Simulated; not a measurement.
# 216-atom supercell of zincblende BeSe

What do PBEsol, HSE06 and r²SCAN give for the perfect crystal in this cell, and at what cost?

Program: an electronic-structure code, PAW, plane waves. These are calculated values, not measurements.

### 1 The starting cell

216 atoms (108 Be, 108 Se); a = 15.386 Å, b = 15.386 Å, c = 15.386 Å, α = 90.00°, β = 90.00°, γ = 90.00°.

The runs, in order: (2) PBEsol single point at the single k point (¼, ¼, ¼), on 1 × NVIDIA GB300 with 8 threads of Arm Neoverse-V2; (3) HSE06 single point at the single k point (¼, ¼, ¼), on 1 × NVIDIA GB300 with 8 threads of Arm Neoverse-V2; (4) r²SCAN single point at the single k point (¼, ¼, ¼), on 1 × NVIDIA GB300 with 8 threads of Arm Neoverse-V2.

### 2 PBEsol single point

in.yaml reads:

```yaml
crystal:
  lattice:
    - [15.386464, 0.000000, 0.000000]
    - [0.000000, 15.386464, 0.000000]
    - [0.000000, 0.000000, 15.386464]
  atoms:
    - { symbol: Be, position: [0.000000, 0.000000, 0.000000] }
    - { symbol: Be, position: [0.000000, 0.000000, 0.333333] }
    - { symbol: Be, position: [0.000000, 0.000000, 0.666667] }
    - { symbol: Be, position: [0.000000, 0.333333, 0.000000] }
    - { symbol: Be, position: [0.000000, 0.333333, 0.333333] }
    - { symbol: Be, position: [0.000000, 0.333333, 0.666667] }
    - { symbol: Be, position: [0.000000, 0.666667, 0.000000] }
    - { symbol: Be, position: [0.000000, 0.666667, 0.333333] }
    - { symbol: Be, position: [0.000000, 0.666667, 0.666667] }
    - { symbol: Be, position: [0.333333, 0.000000, 0.000000] }
    - { symbol: Be, position: [0.333333, 0.000000, 0.333333] }
    - { symbol: Be, position: [0.333333, 0.000000, 0.666667] }
    - { symbol: Be, position: [0.333333, 0.333333, 0.000000] }
    - { symbol: Be, position: [0.333333, 0.333333, 0.333333] }
    - { symbol: Be, position: [0.333333, 0.333333, 0.666667] }
    - { symbol: Be, position: [0.333333, 0.666667, 0.000000] }
    - { symbol: Be, position: [0.333333, 0.666667, 0.333333] }
    - { symbol: Be, position: [0.333333, 0.666667, 0.666667] }
    - { symbol: Be, position: [0.666667, 0.000000, 0.000000] }
    - { symbol: Be, position: [0.666667, 0.000000, 0.333333] }
    - { symbol: Be, position: [0.666667, 0.000000, 0.666667] }
    - { symbol: Be, position: [0.666667, 0.333333, 0.000000] }
    - { symbol: Be, position: [0.666667, 0.333333, 0.333333] }
    - { symbol: Be, position: [0.666667, 0.333333, 0.666667] }
    - { symbol: Be, position: [0.666667, 0.666667, 0.000000] }
    - { symbol: Be, position: [0.666667, 0.666667, 0.333333] }
    - { symbol: Be, position: [0.666667, 0.666667, 0.666667] }
    - { symbol: Be, position: [0.166667, 0.166667, 0.000000] }
    - { symbol: Be, position: [0.166667, 0.166667, 0.333333] }
    - { symbol: Be, position: [0.166667, 0.166667, 0.666667] }
    - { symbol: Be, position: [0.166667, 0.500000, 0.000000] }
    - { symbol: Be, position: [0.166667, 0.500000, 0.333333] }
    - { symbol: Be, position: [0.166667, 0.500000, 0.666667] }
    - { symbol: Be, position: [0.166667, 0.833333, 0.000000] }
    - { symbol: Be, position: [0.166667, 0.833333, 0.333333] }
    - { symbol: Be, position: [0.166667, 0.833333, 0.666667] }
    - { symbol: Be, position: [0.500000, 0.166667, 0.000000] }
    - { symbol: Be, position: [0.500000, 0.166667, 0.333333] }
    - { symbol: Be, position: [0.500000, 0.166667, 0.666667] }
    - { symbol: Be, position: [0.500000, 0.500000, 0.000000] }
    - { symbol: Be, position: [0.500000, 0.500000, 0.333333] }
    - { symbol: Be, position: [0.500000, 0.500000, 0.666667] }
    - { symbol: Be, position: [0.500000, 0.833333, 0.000000] }
    - { symbol: Be, position: [0.500000, 0.833333, 0.333333] }
    - { symbol: Be, position: [0.500000, 0.833333, 0.666667] }
    - { symbol: Be, position: [0.833333, 0.166667, 0.000000] }
    - { symbol: Be, position: [0.833333, 0.166667, 0.333333] }
    - { symbol: Be, position: [0.833333, 0.166667, 0.666667] }
    - { symbol: Be, position: [0.833333, 0.500000, 0.000000] }
    - { symbol: Be, position: [0.833333, 0.500000, 0.333333] }
    - { symbol: Be, position: [0.833333, 0.500000, 0.666667] }
    - { symbol: Be, position: [0.833333, 0.833333, 0.000000] }
    - { symbol: Be, position: [0.833333, 0.833333, 0.333333] }
    - { symbol: Be, position: [0.833333, 0.833333, 0.666667] }
    - { symbol: Be, position: [0.166667, 0.000000, 0.166667] }
    - { symbol: Be, position: [0.166667, 0.000000, 0.500000] }
    - { symbol: Be, position: [0.166667, 0.000000, 0.833333] }
    - { symbol: Be, position: [0.166667, 0.333333, 0.166667] }
    - { symbol: Be, position: [0.166667, 0.333333, 0.500000] }
    - { symbol: Be, position: [0.166667, 0.333333, 0.833333] }
    - { symbol: Be, position: [0.166667, 0.666667, 0.166667] }
    - { symbol: Be, position: [0.166667, 0.666667, 0.500000] }
    - { symbol: Be, position: [0.166667, 0.666667, 0.833333] }
    - { symbol: Be, position: [0.500000, 0.000000, 0.166667] }
    - { symbol: Be, position: [0.500000, 0.000000, 0.500000] }
    - { symbol: Be, position: [0.500000, 0.000000, 0.833333] }
    - { symbol: Be, position: [0.500000, 0.333333, 0.166667] }
    - { symbol: Be, position: [0.500000, 0.333333, 0.500000] }
    - { symbol: Be, position: [0.500000, 0.333333, 0.833333] }
    - { symbol: Be, position: [0.500000, 0.666667, 0.166667] }
    - { symbol: Be, position: [0.500000, 0.666667, 0.500000] }
    - { symbol: Be, position: [0.500000, 0.666667, 0.833333] }
    - { symbol: Be, position: [0.833333, 0.000000, 0.166667] }
    - { symbol: Be, position: [0.833333, 0.000000, 0.500000] }
    - { symbol: Be, position: [0.833333, 0.000000, 0.833333] }
    - { symbol: Be, position: [0.833333, 0.333333, 0.166667] }
    - { symbol: Be, position: [0.833333, 0.333333, 0.500000] }
    - { symbol: Be, position: [0.833333, 0.333333, 0.833333] }
    - { symbol: Be, position: [0.833333, 0.666667, 0.166667] }
    - { symbol: Be, position: [0.833333, 0.666667, 0.500000] }
    - { symbol: Be, position: [0.833333, 0.666667, 0.833333] }
    - { symbol: Be, position: [0.000000, 0.166667, 0.166667] }
    - { symbol: Be, position: [0.000000, 0.166667, 0.500000] }
    - { symbol: Be, position: [0.000000, 0.166667, 0.833333] }
    - { symbol: Be, position: [0.000000, 0.500000, 0.166667] }
    - { symbol: Be, position: [0.000000, 0.500000, 0.500000] }
    - { symbol: Be, position: [0.000000, 0.500000, 0.833333] }
    - { symbol: Be, position: [0.000000, 0.833333, 0.166667] }
    - { symbol: Be, position: [0.000000, 0.833333, 0.500000] }
    - { symbol: Be, position: [0.000000, 0.833333, 0.833333] }
    - { symbol: Be, position: [0.333333, 0.166667, 0.166667] }
    - { symbol: Be, position: [0.333333, 0.166667, 0.500000] }
    - { symbol: Be, position: [0.333333, 0.166667, 0.833333] }
    - { symbol: Be, position: [0.333333, 0.500000, 0.166667] }
    - { symbol: Be, position: [0.333333, 0.500000, 0.500000] }
    - { symbol: Be, position: [0.333333, 0.500000, 0.833333] }
    - { symbol: Be, position: [0.333333, 0.833333, 0.166667] }
    - { symbol: Be, position: [0.333333, 0.833333, 0.500000] }
    - { symbol: Be, position: [0.333333, 0.833333, 0.833333] }
    - { symbol: Be, position: [0.666667, 0.166667, 0.166667] }
    - { symbol: Be, position: [0.666667, 0.166667, 0.500000] }
    - { symbol: Be, position: [0.666667, 0.166667, 0.833333] }
    - { symbol: Be, position: [0.666667, 0.500000, 0.166667] }
    - { symbol: Be, position: [0.666667, 0.500000, 0.500000] }
    - { symbol: Be, position: [0.666667, 0.500000, 0.833333] }
    - { symbol: Be, position: [0.666667, 0.833333, 0.166667] }
    - { symbol: Be, position: [0.666667, 0.833333, 0.500000] }
    - { symbol: Be, position: [0.666667, 0.833333, 0.833333] }
    - { symbol: Se, position: [0.083333, 0.083333, 0.083333] }
    - { symbol: Se, position: [0.083333, 0.083333, 0.416667] }
    - { symbol: Se, position: [0.083333, 0.083333, 0.750000] }
    - { symbol: Se, position: [0.083333, 0.416667, 0.083333] }
    - { symbol: Se, position: [0.083333, 0.416667, 0.416667] }
    - { symbol: Se, position: [0.083333, 0.416667, 0.750000] }
    - { symbol: Se, position: [0.083333, 0.750000, 0.083333] }
    - { symbol: Se, position: [0.083333, 0.750000, 0.416667] }
    - { symbol: Se, position: [0.083333, 0.750000, 0.750000] }
    - { symbol: Se, position: [0.416667, 0.083333, 0.083333] }
    - { symbol: Se, position: [0.416667, 0.083333, 0.416667] }
    - { symbol: Se, position: [0.416667, 0.083333, 0.750000] }
    - { symbol: Se, position: [0.416667, 0.416667, 0.083333] }
    - { symbol: Se, position: [0.416667, 0.416667, 0.416667] }
    - { symbol: Se, position: [0.416667, 0.416667, 0.750000] }
    - { symbol: Se, position: [0.416667, 0.750000, 0.083333] }
    - { symbol: Se, position: [0.416667, 0.750000, 0.416667] }
    - { symbol: Se, position: [0.416667, 0.750000, 0.750000] }
    - { symbol: Se, position: [0.750000, 0.083333, 0.083333] }
    - { symbol: Se, position: [0.750000, 0.083333, 0.416667] }
    - { symbol: Se, position: [0.750000, 0.083333, 0.750000] }
    - { symbol: Se, position: [0.750000, 0.416667, 0.083333] }
    - { symbol: Se, position: [0.750000, 0.416667, 0.416667] }
    - { symbol: Se, position: [0.750000, 0.416667, 0.750000] }
    - { symbol: Se, position: [0.750000, 0.750000, 0.083333] }
    - { symbol: Se, position: [0.750000, 0.750000, 0.416667] }
    - { symbol: Se, position: [0.750000, 0.750000, 0.750000] }
    - { symbol: Se, position: [0.250000, 0.250000, 0.083333] }
    - { symbol: Se, position: [0.250000, 0.250000, 0.416667] }
    - { symbol: Se, position: [0.250000, 0.250000, 0.750000] }
    - { symbol: Se, position: [0.250000, 0.583333, 0.083333] }
    - { symbol: Se, position: [0.250000, 0.583333, 0.416667] }
    - { symbol: Se, position: [0.250000, 0.583333, 0.750000] }
    - { symbol: Se, position: [0.250000, 0.916667, 0.083333] }
    - { symbol: Se, position: [0.250000, 0.916667, 0.416667] }
    - { symbol: Se, position: [0.250000, 0.916667, 0.750000] }
    - { symbol: Se, position: [0.583333, 0.250000, 0.083333] }
    - { symbol: Se, position: [0.583333, 0.250000, 0.416667] }
    - { symbol: Se, position: [0.583333, 0.250000, 0.750000] }
    - { symbol: Se, position: [0.583333, 0.583333, 0.083333] }
    - { symbol: Se, position: [0.583333, 0.583333, 0.416667] }
    - { symbol: Se, position: [0.583333, 0.583333, 0.750000] }
    - { symbol: Se, position: [0.583333, 0.916667, 0.083333] }
    - { symbol: Se, position: [0.583333, 0.916667, 0.416667] }
    - { symbol: Se, position: [0.583333, 0.916667, 0.750000] }
    - { symbol: Se, position: [0.916667, 0.250000, 0.083333] }
    - { symbol: Se, position: [0.916667, 0.250000, 0.416667] }
    - { symbol: Se, position: [0.916667, 0.250000, 0.750000] }
    - { symbol: Se, position: [0.916667, 0.583333, 0.083333] }
    - { symbol: Se, position: [0.916667, 0.583333, 0.416667] }
    - { symbol: Se, position: [0.916667, 0.583333, 0.750000] }
    - { symbol: Se, position: [0.916667, 0.916667, 0.083333] }
    - { symbol: Se, position: [0.916667, 0.916667, 0.416667] }
    - { symbol: Se, position: [0.916667, 0.916667, 0.750000] }
    - { symbol: Se, position: [0.250000, 0.083333, 0.250000] }
    - { symbol: Se, position: [0.250000, 0.083333, 0.583333] }
    - { symbol: Se, position: [0.250000, 0.083333, 0.916667] }
    - { symbol: Se, position: [0.250000, 0.416667, 0.250000] }
    - { symbol: Se, position: [0.250000, 0.416667, 0.583333] }
    - { symbol: Se, position: [0.250000, 0.416667, 0.916667] }
    - { symbol: Se, position: [0.250000, 0.750000, 0.250000] }
    - { symbol: Se, position: [0.250000, 0.750000, 0.583333] }
    - { symbol: Se, position: [0.250000, 0.750000, 0.916667] }
    - { symbol: Se, position: [0.583333, 0.083333, 0.250000] }
    - { symbol: Se, position: [0.583333, 0.083333, 0.583333] }
    - { symbol: Se, position: [0.583333, 0.083333, 0.916667] }
    - { symbol: Se, position: [0.583333, 0.416667, 0.250000] }
    - { symbol: Se, position: [0.583333, 0.416667, 0.583333] }
    - { symbol: Se, position: [0.583333, 0.416667, 0.916667] }
    - { symbol: Se, position: [0.583333, 0.750000, 0.250000] }
    - { symbol: Se, position: [0.583333, 0.750000, 0.583333] }
    - { symbol: Se, position: [0.583333, 0.750000, 0.916667] }
    - { symbol: Se, position: [0.916667, 0.083333, 0.250000] }
    - { symbol: Se, position: [0.916667, 0.083333, 0.583333] }
    - { symbol: Se, position: [0.916667, 0.083333, 0.916667] }
    - { symbol: Se, position: [0.916667, 0.416667, 0.250000] }
    - { symbol: Se, position: [0.916667, 0.416667, 0.583333] }
    - { symbol: Se, position: [0.916667, 0.416667, 0.916667] }
    - { symbol: Se, position: [0.916667, 0.750000, 0.250000] }
    - { symbol: Se, position: [0.916667, 0.750000, 0.583333] }
    - { symbol: Se, position: [0.916667, 0.750000, 0.916667] }
    - { symbol: Se, position: [0.083333, 0.250000, 0.250000] }
    - { symbol: Se, position: [0.083333, 0.250000, 0.583333] }
    - { symbol: Se, position: [0.083333, 0.250000, 0.916667] }
    - { symbol: Se, position: [0.083333, 0.583333, 0.250000] }
    - { symbol: Se, position: [0.083333, 0.583333, 0.583333] }
    - { symbol: Se, position: [0.083333, 0.583333, 0.916667] }
    - { symbol: Se, position: [0.083333, 0.916667, 0.250000] }
    - { symbol: Se, position: [0.083333, 0.916667, 0.583333] }
    - { symbol: Se, position: [0.083333, 0.916667, 0.916667] }
    - { symbol: Se, position: [0.416667, 0.250000, 0.250000] }
    - { symbol: Se, position: [0.416667, 0.250000, 0.583333] }
    - { symbol: Se, position: [0.416667, 0.250000, 0.916667] }
    - { symbol: Se, position: [0.416667, 0.583333, 0.250000] }
    - { symbol: Se, position: [0.416667, 0.583333, 0.583333] }
    - { symbol: Se, position: [0.416667, 0.583333, 0.916667] }
    - { symbol: Se, position: [0.416667, 0.916667, 0.250000] }
    - { symbol: Se, position: [0.416667, 0.916667, 0.583333] }
    - { symbol: Se, position: [0.416667, 0.916667, 0.916667] }
    - { symbol: Se, position: [0.750000, 0.250000, 0.250000] }
    - { symbol: Se, position: [0.750000, 0.250000, 0.583333] }
    - { symbol: Se, position: [0.750000, 0.250000, 0.916667] }
    - { symbol: Se, position: [0.750000, 0.583333, 0.250000] }
    - { symbol: Se, position: [0.750000, 0.583333, 0.583333] }
    - { symbol: Se, position: [0.750000, 0.583333, 0.916667] }
    - { symbol: Se, position: [0.750000, 0.916667, 0.250000] }
    - { symbol: Se, position: [0.750000, 0.916667, 0.583333] }
    - { symbol: Se, position: [0.750000, 0.916667, 0.916667] }
  symmetry: { detect: false }
kpoints:
  mp_grid: { grid: [1, 1, 1], shift: [0.25, 0.25, 0.25] }
hamiltonian:
  xc: pbesol
scf:
  occupations: { method: fermi_dirac, width: 0.01 }
output:
  forces: true
  eigenvalues: true
  stress: true
  populations: true
  eigenstates: { kpoints: [[0.25, 0.25, 0.25]], e_range: [-6.0, 6.0], localisation: true }
```

From the report of the run (the log itself wasn't saved):

```
                   item            value
            plane waves            71327
               k points                1
                  bands             1188
              electrons             1944
         SCF iterations                8
       free energy (eV)     -595745.5262
E at zero smearing (eV)     -595745.5262
      Fermi energy (eV)            8.342
   largest force (eV/Å)  0.006 on atom 1
         pressure (GPa)             0.00
```

Run time: 2.2 min. Hardware: 1 × NVIDIA GB300 with 8 threads of Arm Neoverse-V2, shared host; peak host memory 10 GiB.

Top filled level 6.906 eV, lowest empty level 9.782 eV: 2.88 eV apart at the single k point (¼, ¼, ¼).

Frontier states and how far they spread:

```
level (eV)  spin  filling  atoms sharing it  main element  its share  largest atom
     -0.19  both     2.00             149.6            Se       0.75             –
     -0.19  both     2.00             153.2            Se       0.75             –
     -0.19  both     2.00             158.6            Se       0.75             –
      0.00  both     2.00             168.5            Se       0.77             –
      0.00  both     2.00             168.5            Se       0.77             –
      2.88  both     0.00             199.9            Be       0.64             –
      2.88  both     0.00             199.9            Be       0.64             –
      2.88  both     0.00             200.8            Be       0.64             –
```

### 3 Single point with HSE06

Edit in.yaml of step 2 so:

```diff
@@ -226,3 +226,3 @@
 hamiltonian:
-  xc: pbesol
+  xc: hse06
 scf:
@@ -232,3 +232,2 @@
   eigenvalues: true
-  stress: true
   populations: true
```

From the report of the run (the log itself wasn't saved):

```csv
item,value
plane waves,71327
k points,1
bands,1188
electrons,1944
SCF iterations,19
outer exchange loops,3
free energy (eV),-601044.7800
E at zero smearing (eV),-601044.7800
Fermi energy (eV),8.345
largest force (eV/Å),0.004 on atom 173
```

Run time: 13 min. Hardware: 1 × NVIDIA GB300 with 8 threads of Arm Neoverse-V2, shared host; peak host memory 21 GiB.

Spacing of the frontier levels at the single k point (¼, ¼, ¼): 3.87 eV (6.413 to 10.281 eV).

The states next to the gap (eigenstates.tsv), from the top filled level:

```csv
level (eV),spin,filling,atoms sharing it,main element,its share,largest atom
-0.21,both,2.00,172.9,Se,0.75,–
-0.21,both,2.00,166.3,Se,0.75,–
-0.21,both,2.00,166.7,Se,0.75,–
0.00,both,2.00,169.1,Se,0.76,–
0.00,both,2.00,169.1,Se,0.76,–
3.87,both,0.00,201.3,Be,0.63,–
3.87,both,0.00,201.3,Be,0.63,–
3.87,both,0.00,201.3,Be,0.63,–
```

### 4 Single point with r²SCAN

Edit in.yaml of step 3 so:

```diff
@@ -226,3 +226,3 @@
 hamiltonian:
-  xc: hse06
+  xc: r2scan
 scf:
```

From the report of the run (the log itself wasn't saved):

```
                   item              value
            plane waves              92349
               k points                  1
                  bands               1188
              electrons               1944
         SCF iterations                  9
       free energy (eV)       -601920.4432
E at zero smearing (eV)       -601920.4432
      Fermi energy (eV)              8.493
   largest force (eV/Å)  0.004 on atom 109
```

Wall time 2.3 min (1 × NVIDIA GB300 with 8 threads of Arm Neoverse-V2, shared host); peak host memory 17 GiB.

Spacing of the frontier levels at the single k point (¼, ¼, ¼): 3.49 eV (6.749 to 10.241 eV).

The states next to the gap (eigenstates.tsv), from the top filled level:

| level (eV) | spin | filling | atoms sharing it | main element | its share | largest atom |
| --- | --- | --- | --- | --- | --- | --- |
| -0.20 | both | 2.00 | 147.8 | Se | 0.75 | – |
| -0.20 | both | 2.00 | 149.0 | Se | 0.75 | – |
| -0.20 | both | 2.00 | 150.4 | Se | 0.75 | – |
| 0.00 | both | 2.00 | 167.5 | Se | 0.77 | – |
| 0.00 | both | 2.00 | 167.5 | Se | 0.77 | – |
| 3.49 | both | 0.00 | 200.5 | Be | 0.63 | – |
| 3.49 | both | 0.00 | 200.9 | Be | 0.63 | – |
| 3.49 | both | 0.00 | 201.1 | Be | 0.63 | – |

### 5 Summary of results

```
 level           time  top filled to lowest empty (eV)  energy (eV/atom)  pressure (GPa)
PBEsol  2.2 min (GPU)                             2.88        -2758.0811            0.00
 HSE06   13 min (GPU)                             3.87        -2782.6147               -
r²SCAN  2.3 min (GPU)                             3.49        -2786.6687               -
```

**Reading.** At the same k points, PBEsol gives a spacing 0.99 eV smaller and r²SCAN gives a spacing 0.38 eV smaller than the 3.87 eV of HSE06. Exact exchange costs time: HSE06 ran about 6.1 times as long as PBEsol on the same kind of device. No spin–orbit coupling is included; with elements this heavy it would shift the edges. With one k point the spacing samples only the states that fold onto it, so it can exceed the gap over the zone.
